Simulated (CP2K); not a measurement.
**AM1 run of AlSiH3OF (SMILES [F][Al][O][SiH3])**

Aim: the vertical ionisation energy of AlSiH3OF at AM1, from 2 runs. 

Program for the calculation: CP2K 2026.2.

4 further runs of the same task are left out: 2 that didn't finish, 2 set aside as unsound or not needed.

### 1 The structure to begin with

AlSiH3OF: 7 atoms, total charge 0, spin state doublet. As SMILES, `[F][Al][O][SiH3]`. The coordinates come from a PBE0-D4/def2-TZVP relaxation. This is one conformer, not always the lowest.

Bond lengths: F1–Al2 1.651 Å, Al2–O3 1.676 Å, O3–Si4 1.629 Å, Si4–H5 1.487 Å, Si4–H6 1.486 Å, Si4–H7 1.486 Å. Angles: F1–Al2–O3 120.1°, Al2–O3–Si4 175.4°, O3–Si4–H5 110.1°, O3–Si4–H6 109.7°, O3–Si4–H7 109.9°, H5–Si4–H6 108.9°, H5–Si4–H7 109.0°, H6–Si4–H7 109.2°.

### 2 A single-point energy at AM1

mol.inp reads:

```
&FORCE_EVAL
 METHOD QS
 &DFT
  MULTIPLICITY 2
  UKS T
  &QS
   METHOD AM1
   EPS_DEFAULT 1.0E-10
   &SE
    &COULOMB
     CUTOFF [angstrom] 50
     RC_RANGE [angstrom] 0
    &END
    &EXCHANGE
     CUTOFF [angstrom] 50
     RC_RANGE [angstrom] 0
    &END
   &END
  &END
  &POISSON
   PERIODIC NONE
   POISSON_SOLVER ANALYTIC
  &END
  &SCF
   SCF_GUESS ATOMIC
   EPS_SCF 1.0E-07
   MAX_SCF 100
   ADDED_MOS 8
   &DIAGONALIZATION
    ALGORITHM STANDARD
   &END
   &MIXING
    METHOD DIRECT_P_MIXING
    ALPHA 0.4
   &END
  &END
  &PRINT
   &MOMENTS
    PERIODIC F
    REFERENCE COM
    MAX_MOMENT 1
   &END
   &MO ON
    ENERGIES T
    OCCUPATION_NUMBERS T
    NDIGITS 6
    &EACH
     QS_SCF 0
    &END
    ADD_LAST NUMERIC
   &END
   &HIRSHFELD OFF
   &END
  &END
 &END
 &SUBSYS
  &CELL
   ABC 18.2 20.9 19.1
   PERIODIC NONE
  &END
  &COORD
   F      9.226050     7.988400    11.088800
   Al     8.167650     8.852400    10.161700
   O      8.503650    10.445200     9.763900
   Si     8.728750    11.989300     9.294600
   H      8.021550    12.240600     8.011200
   H      8.192850    12.911600    10.329300
   H     10.178450    12.255200     9.106900
  &END
 &END
&END

&GLOBAL
 PROJECT mol
 RUN_TYPE ENERGY
 PRINT_LEVEL MEDIUM
&END
```

Command:

```
$ OMP_NUM_THREADS=1 cp2k.psmp -i mol.inp > mol.out 2>&1
```

Standard output:

```text
CP2K| version string:                                       CP2K version 2026.2
 CP2K| Input file name                                                   mol.inp

 GLOBAL| Basis set file name                                           BASIS_SET
 GLOBAL| Potential file name                                           POTENTIAL
 GLOBAL| Coordinate file name                                      __STD_INPUT__
 GLOBAL| Method name                                                        CP2K
 GLOBAL| Project name                                                        mol
 GLOBAL| Run type                                                         ENERGY
 GLOBAL| FFT library                                                       FFTW3
 GLOBAL| Diagonalization library                                       ScaLAPACK
 GLOBAL| Global print level                                               MEDIUM
 GLOBAL| Total number of message passing processes                             1
 GLOBAL| Number of threads for this process                                    1
 GLOBAL| CPU model name                                 Intel(R) Xeon(R) 6975P-C

 CELL| Volume [angstrom^3]:                                          7265.258000
 CELL| Vector a [angstrom]:      18.200     0.000     0.000   |a| =    18.200000
 CELL| Vector b [angstrom]:       0.000    20.900     0.000   |b| =    20.900000
 CELL| Vector c [angstrom]:       0.000     0.000    19.100   |c| =    19.100000
 CELL| Angle (b,c), alpha [degree]:                                    90.000000
 CELL| Angle (a,c), beta  [degree]:                                    90.000000
 CELL| Angle (a,b), gamma [degree]:                                    90.000000
 CELL| Numerically orthorhombic:                                             YES
 CELL| Periodicity                                                          NONE

 GENERATE|  Preliminary Number of Bonds generated:                             0
 GENERATE|  Achieved consistency in connectivity generation.

                                   2008 - 2015

 SEMIEMPIRICAL|                             Coulomb Integral cutoff/taper values
 SEMIEMPIRICAL| Cutoff [a.u.]                                             94.486
 SEMIEMPIRICAL| Taper  [a.u.]                                             94.486
 SEMIEMPIRICAL| Range  [a.u.]                                              0.000

 SEMIEMPIRICAL|                            Exchange Integral cutoff/taper values
 SEMIEMPIRICAL| Cutoff [a.u.]                                             94.486
 SEMIEMPIRICAL| Taper  [a.u.]                                             94.486
 SEMIEMPIRICAL| Range  [a.u.]                                              0.000

 *** WARNING in qs_environment.F:2210 :: More added MOs requested than     ***
 *** available. The full set of unoccupied MOs will be used. Use           ***
 *** 'ADDED_MOS -1' to always use all available MOs and to get rid of this ***
 *** warning.                                                              ***

 ATOMIC KIND INFORMATION

  1. Atomic kind: F                                     Number of atoms:       1

     Orbital Basis Set                                           Fluorine_STO-6G

       Number of orbital shell sets:                                           2
       Number of orbital shells:                                               2
       Number of primitive Cartesian functions:                               12
       Number of Cartesian basis functions:                                    4
       Number of spherical basis functions:                                    4
       Norm type:                                                              2

     AE Potential information for                                       Fluorine
       Gaussian exponent of the core charge distribution:               3.858025
       Electronic configuration (s p d ...):                       2   5   0   0

  2. Atomic kind: Al                                    Number of atoms:       1

     Orbital Basis Set                                          Aluminium_STO-6G

       Number of orbital shell sets:                                           2
       Number of orbital shells:                                               2
       Number of primitive Cartesian functions:                               12
       Number of Cartesian basis functions:                                    4
       Number of spherical basis functions:                                    4
       Norm type:                                                              2

     AE Potential information for                                      Aluminium
       Gaussian exponent of the core charge distribution:               1.436369
       Electronic configuration (s p d ...):                       2   1   0   0

  3. Atomic kind: O                                     Number of atoms:       1

     Orbital Basis Set                                             Oxygen_STO-6G

       Number of orbital shell sets:                                           2
       Number of orbital shells:                                               2
       Number of primitive Cartesian functions:                               12
       Number of Cartesian basis functions:                                    4
       Number of spherical basis functions:                                    4
       Norm type:                                                              2

[... 110 lines left out ...]
  Step     Update method      Time    Convergence         Total energy    Change
  ------------------------------------------------------------------------------
     1 P_Mix/Diag. 0.40E+00    0.0     0.49104727       -32.1676250325 -3.22E+01
     2 P_Mix/Diag. 0.40E+00    0.0     0.30171138       -33.4867405308 -1.32E+00
     3 P_Mix/Diag. 0.40E+00    0.0     0.17537059       -34.4324416805 -9.46E-01
     4 P_Mix/Diag. 0.40E+00    0.0     0.09983294       -35.0611871096 -6.29E-01
     5 DIIS/Diag.  0.59E-02    0.0     0.06673063       -35.4627920354 -4.02E-01
     6 DIIS/Diag.  0.14E-02    0.0     0.00590375       -36.1075462886 -6.45E-01
     7 DIIS/Diag.  0.23E-02    0.0     0.00303117       -36.1072996197  2.47E-04
     8 DIIS/Diag.  0.28E-02    0.0     0.02234886       -36.1073875241 -8.79E-05
     9 DIIS/Diag.  0.29E-02    0.0     0.01033186       -36.1074104735 -2.29E-05
    10 DIIS/Diag.  0.18E-03    0.0     0.00052724       -36.1076753944 -2.65E-04
    11 DIIS/Diag.  0.88E-04    0.0     0.00047978       -36.1076762297 -8.35E-07
    12 DIIS/Diag.  0.18E-04    0.0     0.00007630       -36.1076765398 -3.10E-07
    13 DIIS/Diag.  0.74E-05    0.0     0.00003637       -36.1076765591 -1.93E-08
    14 DIIS/Diag.  0.30E-05    0.0     0.00001444       -36.1076765623 -3.19E-09
    15 DIIS/Diag.  0.14E-05    0.0     0.00000875       -36.1076765627 -4.23E-10
    16 DIIS/Diag.  0.45E-06    0.0     0.00000210       -36.1076765628 -9.17E-11
    17 DIIS/Diag.  0.21E-06    0.0     0.00000055       -36.1076765628 -8.85E-12
    18 DIIS/Diag.  0.15E-06    0.0     0.00000029       -36.1076765628 -2.00E-12
    19 DIIS/Diag.  0.14E-06    0.0     0.00000094       -36.1076765628 -2.56E-13
    20 DIIS/Diag.  0.79E-07    0.0     0.00000073       -36.1076765628 -1.56E-12
    21 DIIS/Diag.  0.10E-06    0.0     0.00000019       -36.1076765628  4.97E-13
    22 DIIS/Diag.  0.83E-07    0.0     0.00000013       -36.1076765628 -3.27E-13
    23 DIIS/Diag.  0.70E-07    0.0     0.00000012       -36.1076765628 -1.99E-13
    24 DIIS/Diag.  0.57E-07    0.0     0.00000006       -36.1076765628 -1.49E-13

  *** SCF run converged in    24 steps ***

  Core-core repulsion energy [eV]:                           1079.10739866905146
  Core Hamiltonian energy [eV]:                             -1630.84945213749938
  Two-electron integral energy [eV]:                         -861.59558730176173
  Electronic energy [eV]:                                   -2061.64724578838059

  Total energy [eV]:                                         -982.53984711932878

  Atomic reference energy [eV]:                               976.32912774315673
  Heat of formation [kcal/mol]:                              -143.22260259221659

 MO| ALPHA EIGENVALUES AND OCCUPATION NUMBERS
 MO|
 MO|  Index      Eigenvalue [a.u.]        Eigenvalue [eV]             Occupation
 MO|      1              -1.725624             -46.956622               1.000000
 MO|      2              -1.300435             -35.386647               1.000000
 MO|      3              -0.665301             -18.103761               1.000000
[... 15 lines of this table left out ...]
 MO|     19               0.145014               3.946025               0.000000
 MO| Sum:                                                              12.000000
 MO| E(Fermi):           -0.315053 a.u.         -8.573026 eV
 MO| Band gap:            0.318671 a.u.          8.671490 eV

 MO| BETA EIGENVALUES AND OCCUPATION NUMBERS
 MO|
 MO|  Index      Eigenvalue [a.u.]        Eigenvalue [eV]             Occupation
 MO|      1              -1.707070             -46.451740               1.000000
 MO|      2              -1.290044             -35.103879               1.000000
 MO|      3              -0.656476             -17.863618               1.000000
[... 15 lines of this table left out ...]
 MO|     19               0.163728               4.455263               0.000000
 MO| Sum:                                                              11.000000
 MO| E(Fermi):           -0.398059 a.u.        -10.831739 eV
 MO| Band gap:            0.350954 a.u.          9.549948 eV

 POPULATION ANALYSIS

 # Atom  Element  Kind  Atomic population (alpha,beta)   Net charge  Spin moment
      1     F        1           3.733777     3.619918    -0.353695     0.113859
      2     Al       2           1.529579     0.758066     0.712355     0.771513
      3     O        3           3.428393     3.348100    -0.776493     0.080293
      4     Si       4           1.427949     1.395533     1.176518     0.032415
      5     H        5           0.625835     0.629535    -0.255370    -0.003700
      6     H        5           0.625096     0.626869    -0.251964    -0.001773
      7     H        5           0.629371     0.621979    -0.251350     0.007393
 # Total charge and spin        12.000000    11.000000    -0.000000

 SE_DIPOLE| Dipole type                                             non-periodic
 SE_DIPOLE| Moment [a.u.]           0.37874727      -0.07029121       0.24565204
 SE_DIPOLE| Moment [Debye]          0.96267944      -0.17866243       0.62438515
 SE_DIPOLE| Derivative [a.u.]       0.00000000       0.00000000       0.00000000

 ENERGY| Total FORCE_EVAL ( QS ) energy [hartree]            -36.107676562821929

 MEMORY| Estimated peak process memory [MiB]                                 187

 -------------------------------------------------------------------------------
 ----                             MULTIGRID INFO                            ----
 -------------------------------------------------------------------------------
 total grid count     :          2970              cutoff [a.u.]            1.00

 -------------------------------------------------------------------------------
 -                                                                             -
 -                                T I M I N G                                  -
 -                                                                             -
 -------------------------------------------------------------------------------
 SUBROUTINE                       CALLS  ASD         SELF TIME        TOTAL TIME
                                MAXIMUM       AVERAGE  MAXIMUM  AVERAGE  MAXIMUM
 CP2K                                 1  1.0    0.003    0.003    0.050    0.050
 qs_energies                          1  2.0    0.000    0.000    0.043    0.043
 scf_env_do_scf                       1  3.0    0.000    0.000    0.042    0.042
 scf_env_do_scf_inner_loop           24  4.0    0.001    0.001    0.042    0.042
 qs_scf_new_mos                      24  5.0    0.000    0.000    0.032    0.032
 calculate_dm_sparse                 48  6.0    0.000    0.000    0.019    0.019
 cp_dbcsr_plus_fm_fm_t               48  7.0    0.000    0.000    0.018    0.018
 dbcsr_multiply_generic              48  8.0    0.001    0.001    0.014    0.014
 make_m2s                            96  9.0    0.001    0.001    0.008    0.008
 qs_ks_update_qs_env                 24  5.0    0.000    0.000    0.008    0.008
 rebuild_ks_matrix                   24  6.0    0.000    0.000    0.007    0.007
 build_se_fock_matrix                24  7.0    0.000    0.000    0.007    0.007
 build_fock_matrix_coulomb           24  8.0    0.001    0.001    0.006    0.006
 dbcsr_complete_redistribute        144  8.3    0.002    0.002    0.005    0.005
 eigensolver_simple                  48  6.0    0.001    0.001    0.005    0.005
 -------------------------------------------------------------------------------

 -------------------------------------------------------------------------------
```

It took 0.84 s on 1 thread of Intel Xeon 6975P-C (Granite Rapids), shared host; peak memory 0.19 GiB.

(Part 1 of 2 ends here.)
